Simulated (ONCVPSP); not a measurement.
**Pt, ONCV: a sweep of the qcut of the s channel**

One potential is built and tested. Then the qcut of the s channel is changed, to learn what it costs or gains.

The numbers are computed with ONCVPSP 4.0.1 (LDA (Perdew-Wang 92), scalar-relativistic, spin-unpolarised reference atom).

## (1) The design

Typed settings, in words:

| Quantity | Value |
| --- | --- |
| element | platinum (Pt, Z = 78) |
| type | optimised norm-conserving Vanderbilt (ONCV) |
| frozen core | [Kr] 4d10 |
| valence charge | 32 |
| reference configuration | 4f14 5s2 5p6 5d8.5 (charge +1.5) |
| partial waves | 5s: rc 1.70 bohr, ncon 4, nbas 7, qcut 8.3 1/bohr, 1 projector; 5p: rc 1.50 bohr, ncon 5, nbas 9, qcut 10.7 1/bohr, 1 projector; 5d: rc 1.80 bohr, ncon 5, nbas 9, qcut 7.5 1/bohr, 2 projectors, debl 2 Ha; 4f: rc 0.75 bohr, ncon 5, nbas 10, qcut 21.2 1/bohr, 2 projectors, debl 0.8 Ha |
| local potential | polynomial inside 0.75 bohr (lpopt 5, dvloc0 1 Ha) |
| core correction | Teter function, fcfact 4.25, rcfact 1.25 |

The nodes and maxima of the atom's own shells, from an earlier all-electron run, set the scale for the radii.

All-electron outer shells of the reference configuration (LDA (PZ), scalar-relativistic, ld1.x):

| shell | level (eV) | outermost node (bohr) | outermost maximum (bohr) |
| --- | --- | --- | --- |
| 5s | -116.63 | 0.49 | 0.87 |
| 4f | -84.96 | – | 0.38 |
| 5p | -70.69 | 0.53 | 0.98 |
| 5d | -20.20 | 0.57 | 1.26 |
| 6s | -17.77 | 1.14 | 2.24 |
| 6p | -10.54 | 1.34 | 2.87 |

## (2) The first potential

Contents of Pt.dat:

```
# ATOM AND REFERENCE CONFIGURATION
# atsym  z   nc   nv     iexc    psfile
  Pt 78.00    9    4  -001012      upf
#
#   n    l    f
    1    0    2.00
    2    0    2.00
    2    1    6.00
    3    0    2.00
    3    1    6.00
    3    2   10.00
    4    0    2.00
    4    1    6.00
    4    2   10.00
    4    3   14.00
    5    0    2.00
    5    1    6.00
    5    2    8.50
#
# PSEUDOPOTENTIAL AND OPTIMIZATION
# lmax
    3
#
#   l,   rc,      ep,       ncon, nbas, qcut
    0    1.70    0.00    4    7    8.30
    1    1.50    0.00    5    9   10.70
    2    1.80    0.00    5    9    7.50
    3    0.75    0.00    5   10   21.20
#
# LOCAL POTENTIAL
# lloc, lpopt,  rc(5),   dvloc0
    4    5    0.75    1.00
#
# VANDERBILT-KLEINMAN-BYLANDER PROJECTORs
# l, nproj, debl
    0    1    3.30
    1    1    3.40
    2    2    2.00
    3    2    0.80
#
# MODEL CORE CHARGE
# icmod, fcfact, rcfact
    3    4.25    1.25
#
# LOG DERIVATIVE ANALYSIS
# epsh1, epsh2, depsh
   -6.00    5.00    0.04
#
# OUTPUT GRID
# rlmax, drl
    6.00    0.01
#
# TEST CONFIGURATIONS
# ncnf
    4
# nvcnf
#   n    l    f
    5
    4    3   14.00
    5    0    2.00
    5    1    6.00
    5    2    9.00
    6    0    1.00
#
    4
    4    3   14.00
    5    0    2.00
    5    1    6.00
    5    2    9.00
#
    4
    4    3   14.00
    5    0    2.00
    5    1    6.00
    5    2    8.00
#
    5
    4    3   14.00
    5    0    2.00
    5    1    6.00
    5    2    8.00
    6    0    1.00
#
```

Started as:

```console
$ oncvpsp.x < Pt.dat > Pt.out
```

The output, Pt.out (without the consistency checks and plot data):

```text
ONCVPSP  (Optimized Norm-Conservinng Vanderbilt PSeudopotential)
scalar-relativistic version 4.0.1

#   n    l    f        energy (Ha)
    1    0    2.00    -2.8807846E+03
    2    0    2.00    -5.0656044E+02
    2    1    6.00    -4.3920865E+02
    3    0    2.00    -1.1938049E+02
    3    1    6.00    -9.9771800E+01
    3    2   10.00    -7.8483539E+01
    4    0    2.00    -2.6045913E+01
    4    1    6.00    -1.9613925E+01
    4    2   10.00    -1.1804851E+01
    4    3   14.00    -3.1218414E+00
    5    0    2.00    -4.2862531E+00
    5    1    6.00    -2.5976950E+00
    5    2    8.50    -7.4239152E-01

Reference configufation results
  iterations    23
  all-electron total energy (Ha)   -1.84025678D+04

Begin loop to  construct optimized pseudo wave functions
and semi-local pseudopoentials for all angular momenta

Calculating optimized projector #   1

 for l=   0

    Fraction of norm inside rc  0.979550
    Optimizing pswf for qcut=   8.31 a_B^-1,  ecut=  34.52 Ha
    Residual kinetic energy error=  2.96D-07 Ha

    Energy error per electron        Cutoff
         Ha          eV             Ha
         0.01000     0.27211       16.27
         0.00100     0.02721       21.98
         0.00010     0.00272       26.06
         0.00001     0.00027       29.37

Calculating optimized projector #   1

 for l=   1

    Fraction of norm inside rc  0.859700
    Optimizing pswf for qcut=  10.70 a_B^-1,  ecut=  57.28 Ha
    Residual kinetic energy error=  1.04D-06 Ha

    Energy error per electron        Cutoff
         Ha          eV             Ha
         0.01000     0.27211       31.46
         0.00100     0.02721       40.34
         0.00010     0.00272       46.91
         0.00001     0.00027       52.10

   Wellstate for l =  2  n =  7
     eigenvalue =   1.2576
     asymptotic potential =   1.7576
     half-point radius =  4.1013

Calculating optimized projector #   1

 for l=   2

    Fraction of norm inside rc  0.687721
    Optimizing pswf for qcut=   7.50 a_B^-1,  ecut=  28.14 Ha
    Residual kinetic energy error=  1.62D-06 Ha

    Energy error per electron        Cutoff
         Ha          eV             Ha
         0.01000     0.27211       15.12
         0.00100     0.02721       19.55
         0.00010     0.00272       23.06
         0.00001     0.00027       26.04

Calculating optimized projector #   2

 for l=   2

    Fraction of norm inside rc  0.075356
    Optimizing pswf for qcut=   7.50 a_B^-1,  ecut=  28.14 Ha
    Residual kinetic energy error=  1.20D-06 Ha

    Energy error per electron        Cutoff
         Ha          eV             Ha
         0.01000     0.27211       13.95
         0.00100     0.02721       18.71
         0.00010     0.00272       22.46
         0.00001     0.00027       25.67

WARNING wellstate: negative energy specified for n= 5 l=  3
WARNING scattering state with energy  0.25000000
WARNING will be used for the first projector

   Wellstate for l =  3  n =  5
     eigenvalue =   0.2500
     asymptotic potential =   0.7500
     half-point radius =  4.8737

Calculating optimized projector #   1

 for l=   3

    Fraction of norm inside rc  0.851457
    Optimizing pswf for qcut=  21.20 a_B^-1,  ecut= 224.72 Ha
    Residual kinetic energy error=  1.30D-03 Ha

    Energy error per electron        Cutoff
         Ha          eV             Ha
         0.01000     0.27211      201.26
         0.00100     0.02721      234.55
         0.00010     0.00272      707.29
         0.00001     0.00027      791.66

Calculating optimized projector #   2

 for l=   3

    Fraction of norm inside rc  0.003611
    Optimizing pswf for qcut=  21.20 a_B^-1,  ecut= 224.72 Ha
    Residual kinetic energy error=  1.93D-05 Ha

    Energy error per electron        Cutoff
         Ha          eV             Ha
         0.01000     0.27211      133.44
         0.00100     0.02721      176.12
         0.00010     0.00272      206.42
         0.00001     0.00027      237.48

Construct Vanderbilt / Kleinmman-Bylander projectors

B matrix Hermiticity error, ll=   2
   1   2   -2.1114E-04

  Orthonormal projector coefficients  1.3156E+01  1.0196E+00

B matrix Hermiticity error, ll=   3
   1   2    3.7294E-04

  Orthonormal projector coefficients -4.9474E+01 -1.5887E+01

Model core correction analysis
  based on d2Exc/dn_idn_j

d2excae - all-electron derivatives

   -2.869030D-02   -1.117728D-02   -7.932357D-03   -3.366855D-03
   -1.117720D-02   -2.641435D-02   -2.320949D-02   -1.272304D-02
   -7.932317D-03   -2.320953D-02   -2.281242D-02   -1.548197D-02
   -3.366849D-03   -1.272309D-02   -1.548198D-02   -1.768398D-02

d2excps - pseudofunction derivatives with no core correction

   -5.645440D-02   -2.138656D-02   -1.017375D-02   -3.849002D-03
   -2.138669D-02   -2.601540D-02   -2.324883D-02   -1.276435D-02
   -1.017375D-02   -2.324879D-02   -2.506814D-02   -1.657434D-02
   -3.849013D-03   -1.276438D-02   -1.657437D-02   -1.813837D-02

rms 2nd derivative error    7.896471E-03

rmatch, rhocmatch    0.6017   65.9447

Teter function model core charge with specified parameters

d2excps - pseudofunction derivatives with core correction

   -4.256763D-02   -1.708281D-02   -8.799467D-03   -3.429545D-03
   -1.708282D-02   -2.328407D-02   -2.198354D-02   -1.234638D-02
   -8.799431D-03   -2.198348D-02   -2.422173D-02   -1.628309D-02
   -3.429542D-03   -1.234638D-02   -1.628311D-02   -1.803576D-02

rms 2nd derivative error    4.185731E-03

Pseudoatom total energy -525.716132

Diagnostic tests using Vanderbilt-Kleinman-Bylander pseudopotentials
  1 or more projectors used as specified by nproj input data

   l    rcore       rmatch      e in        delta e   norm test  slope test

   0   1.7039590   1.7556949  -4.2862531   0.0000029   1.0000139   0.9999892

   1   1.5028013   1.5484296  -2.5976950  -0.0000090   0.9999935   1.0000055

   2   1.8090016   1.8639268  -0.7423915  -0.0000010   1.0000953   1.0001086
   2   1.8090016   1.8639268   1.2576085   0.0000249   1.0003518   1.0003518

   3   0.7508199   0.7736164  -3.1218414  -0.0000520   1.0007063   1.0007316
   3   0.7508199   0.7736164   0.2500000  -0.0000337   1.0011483   1.0011483

 Testing for bound ghosts
   n   l    E NL Schr. Eq   E Basis Diag.   E Cutoff

       0                      -14.689872     44.67  WARNING - GHOST(-)
   1   0       -4.286250       -4.286132     44.67

       1                       -3.470720    134.50  WARNING - GHOST(-)
   2   1       -2.597704       -2.597694    134.50

   3   2       -0.742393       -0.741739    135.47

   4   3       -3.121893       -3.120798   1084.51

 Testing for highly-localized positive-energy ghosts
       l    <radius>/rc     E Basis Diag.   E Cutoff

Test configuration 0

   n   l     f        eae           eps        diff
   1   0  2.0000-2880.78462897
   2   0  2.0000 -506.56044469
   2   1  6.0000 -439.20865082
   3   0  2.0000 -119.38049085
   3   1  6.0000  -99.77180007
   3   2 10.0000  -78.48353898
   4   0  2.0000  -26.04591293
   4   1  6.0000  -19.61392513
   4   2 10.0000  -11.80485128
   4   3 14.0000   -3.12184139   -3.12189338   -5.20D-05
   5   0  2.0000   -4.28625308   -4.28625014    2.94D-06
   5   1  6.0000   -2.59769504   -2.59770399   -8.95D-06
   5   2  8.5000   -0.74239152   -0.74239255   -1.03D-06

    Total energies and differences
      AE_ref= -1.84025678D+04  AE_tst= -1.84025678D+04  dif=  0.00D+00
      PS_ref= -5.25716132D+02  PS_tst= -5.25716132D+02  dif= -7.16D-12
      PSP excitation error=  7.16D-12

Test configuration 1

   n   l     f        eae           eps        diff
   1   0  2.0000-2880.25205183
   2   0  2.0000 -506.03004782
   2   1  6.0000 -438.67820375
   3   0  2.0000 -118.84974509
   3   1  6.0000  -99.24105443
   3   2 10.0000  -77.95297061
   4   0  2.0000  -25.51489100
   4   1  6.0000  -19.08290584
   4   2 10.0000  -11.27389747
   4   3 14.0000   -2.59094482   -2.56723778    2.37D-02
   5   0  2.0000   -3.75584978   -3.73992205    1.59D-02
   5   1  6.0000   -2.06847579   -2.05550793    1.30D-02
   5   2  9.0000   -0.23429091   -0.22443998    9.85D-03
   6   0  1.0000   -0.21908751   -0.24277421   -2.37D-02

    Total energies and differences
      AE_ref= -1.84025678D+04  AE_tst= -1.84032374D+04  dif= -6.70D-01
      PS_ref= -5.25716132D+02  PS_tst= -5.26415797D+02  dif= -7.00D-01
      PSP excitation error=  3.01D-02

Test configuration 2

   n   l     f        eae           eps        diff
   1   0  2.0000-2880.55721376
   2   0  2.0000 -506.33242516
   2   1  6.0000 -438.98065521
   3   0  2.0000 -119.15286410
   3   1  6.0000  -99.54417528
   3   2 10.0000  -78.25581593
   4   0  2.0000  -25.81842067
   4   1  6.0000  -19.38643600
   4   2 10.0000  -11.57735517
   4   3 14.0000   -2.89450704   -2.89450921   -2.17D-06
   5   0  2.0000   -4.06076041   -4.06063472    1.26D-04
   5   1  6.0000   -2.37492282   -2.37486550    5.73D-05
   5   2  9.0000   -0.53628814   -0.53626979    1.83D-05

    Total energies and differences
      AE_ref= -1.84025678D+04  AE_tst= -1.84028869D+04  dif= -3.19D-01
      PS_ref= -5.25716132D+02  PS_tst= -5.26035202D+02  dif= -3.19D-01
      PSP excitation error=  2.85D-05

Test configuration 3

   n   l     f        eae           eps        diff
   1   0  2.0000-2881.02954710
   2   0  2.0000 -506.80609368
   2   1  6.0000 -439.45428084
   3   0  2.0000 -119.62541356
   3   1  6.0000 -100.01672073
   3   2 10.0000  -78.72861633
   4   0  2.0000  -26.29049736
   4   1  6.0000  -19.85848765
   4   2 10.0000  -12.04940143
   4   3 14.0000   -3.36611719   -3.36624402   -1.27D-04
   5   0  2.0000   -4.52765628   -4.52791045   -2.54D-04
   5   1  6.0000   -2.83555918   -2.83568017   -1.21D-04
   5   2  8.0000   -0.96190439   -0.96194819   -4.38D-05

    Total energies and differences
      AE_ref= -1.84025678D+04  AE_tst= -1.84021424D+04  dif=  4.25D-01
      PS_ref= -5.25716132D+02  PS_tst= -5.25290572D+02  dif=  4.26D-01
      PSP excitation error= -7.75D-05

Test configuration 4

   n   l     f        eae           eps        diff
   1   0  2.0000-2880.67116486
   2   0  2.0000 -506.45100136
   2   1  6.0000 -439.09908944
   3   0  2.0000 -119.26995801
   3   1  6.0000  -99.66126342
   3   2 10.0000  -78.37340522
   4   0  2.0000  -25.93486045
   4   1  6.0000  -19.50288004
   4   2 10.0000  -11.69391514
   4   3 14.0000   -3.01069696   -2.98057492    3.01D-02
   5   0  2.0000   -4.17241204   -4.15257580    1.98D-02
   5   1  6.0000   -2.48014786   -2.46425215    1.59D-02
   5   2  8.0000   -0.61594618   -0.60408445    1.19D-02
   6   0  1.0000   -0.52645376   -0.55975130   -3.33D-02

    Total energies and differences
      AE_ref= -1.84025678D+04  AE_tst= -1.84028178D+04  dif= -2.50D-01
      PS_ref= -5.25716132D+02  PS_tst= -5.26007078D+02  dif= -2.91D-01
      PSP excitation error=  4.10D-02
```

Run time: 6.7 s. Hardware: 1 thread, shared host.

The projector energies used in the f channel were -3.122, 0.250 Ha; the program set a typed value aside.

Partial waves on a coarse radial grid (AE all-electron, PS pseudo):

```csv
r (bohr),5d AE,5d PS,5s AE,5s PS
0.090,0.2623,0.0018,0.1223,0.1413
0.180,0.0725,0.0140,0.2762,0.2856
0.270,-0.2890,0.0448,-0.4991,0.4338
0.360,-0.4103,0.0988,-0.6509,0.5838
0.450,-0.3050,0.1764,-0.2415,0.7295
0.540,-0.0889,0.2737,0.3155,0.8620
0.630,0.1512,0.3835,0.7791,0.9714
0.720,0.3694,0.4966,1.0735,1.0484
0.810,0.5467,0.6039,1.2092,1.0869
0.900,0.6794,0.6972,1.2245,1.0848
0.990,0.7709,0.7711,1.1616,1.0449
1.080,0.8278,0.8230,1.0546,0.9736
1.170,0.8569,0.8527,0.9281,0.8800
1.260,0.8647,0.8625,0.7985,0.7741
1.350,0.8565,0.8559,0.6753,0.6652
1.440,0.8369,0.8369,0.5636,0.5604
1.530,0.8093,0.8093,0.4655,0.4649
1.620,0.7761,0.7761,0.3814,0.3813
1.710,0.7396,0.7396,0.3103,0.3103
1.800,0.7012,0.7011,0.2511,0.2511
1.890,0.6619,0.6619,0.2022,0.2022
1.980,0.6227,0.6226,0.1622,0.1622
2.070,0.5840,0.5839,0.1297,0.1297
2.160,0.5463,0.5463,0.1035,0.1034
2.250,0.5100,0.5099,0.0823,0.0823
2.340,0.4751,0.4751,0.0653,0.0653
```

Densities times 4π (e/bohr³); a dash where the program caps the true core:

```
r (bohr)  pseudo valence  true core  model core
   0.090            6.08          –       267.8
   0.270           172.3      677.6       185.5
   0.450           188.2      248.7       86.54
   0.630            56.4       49.7       25.31
   0.810           29.15       7.33       3.918
   0.990           18.23      1.008      0.1832
   1.170           11.17     0.1383    0.002258
   1.350           6.528    0.01932    0.002923
   1.530           3.757   0.002747   3.258e-05
   1.710           2.186   0.000401   0.0001997
   1.890           1.297  5.955e-05   5.537e-07
   2.070          0.7845  8.965e-06    2.52e-05
   2.250          0.4825  1.407e-06   5.326e-08
```

## (3) The configuration tests of the same run

Energies count from the reference configuration 4f14 5s2 5p6 5d8.5; the error is all-electron less pseudo.

| valence configuration | charge | ΔE all-electron (eV) | error AE − PS (meV) |
| --- | --- | --- | --- |
| 4f14 5s2 5p6 5d9 6s1 | 0 | -18.220 | +819 |
| 4f14 5s2 5p6 5d9 | +1 | -8.682 | +0.8 |
| 4f14 5s2 5p6 5d8 | +2 | 11.578 | -2.1 |
| 4f14 5s2 5p6 5d8 6s1 | +1 | -6.801 | +1116 |

(Part 1 of 3 ends here.)
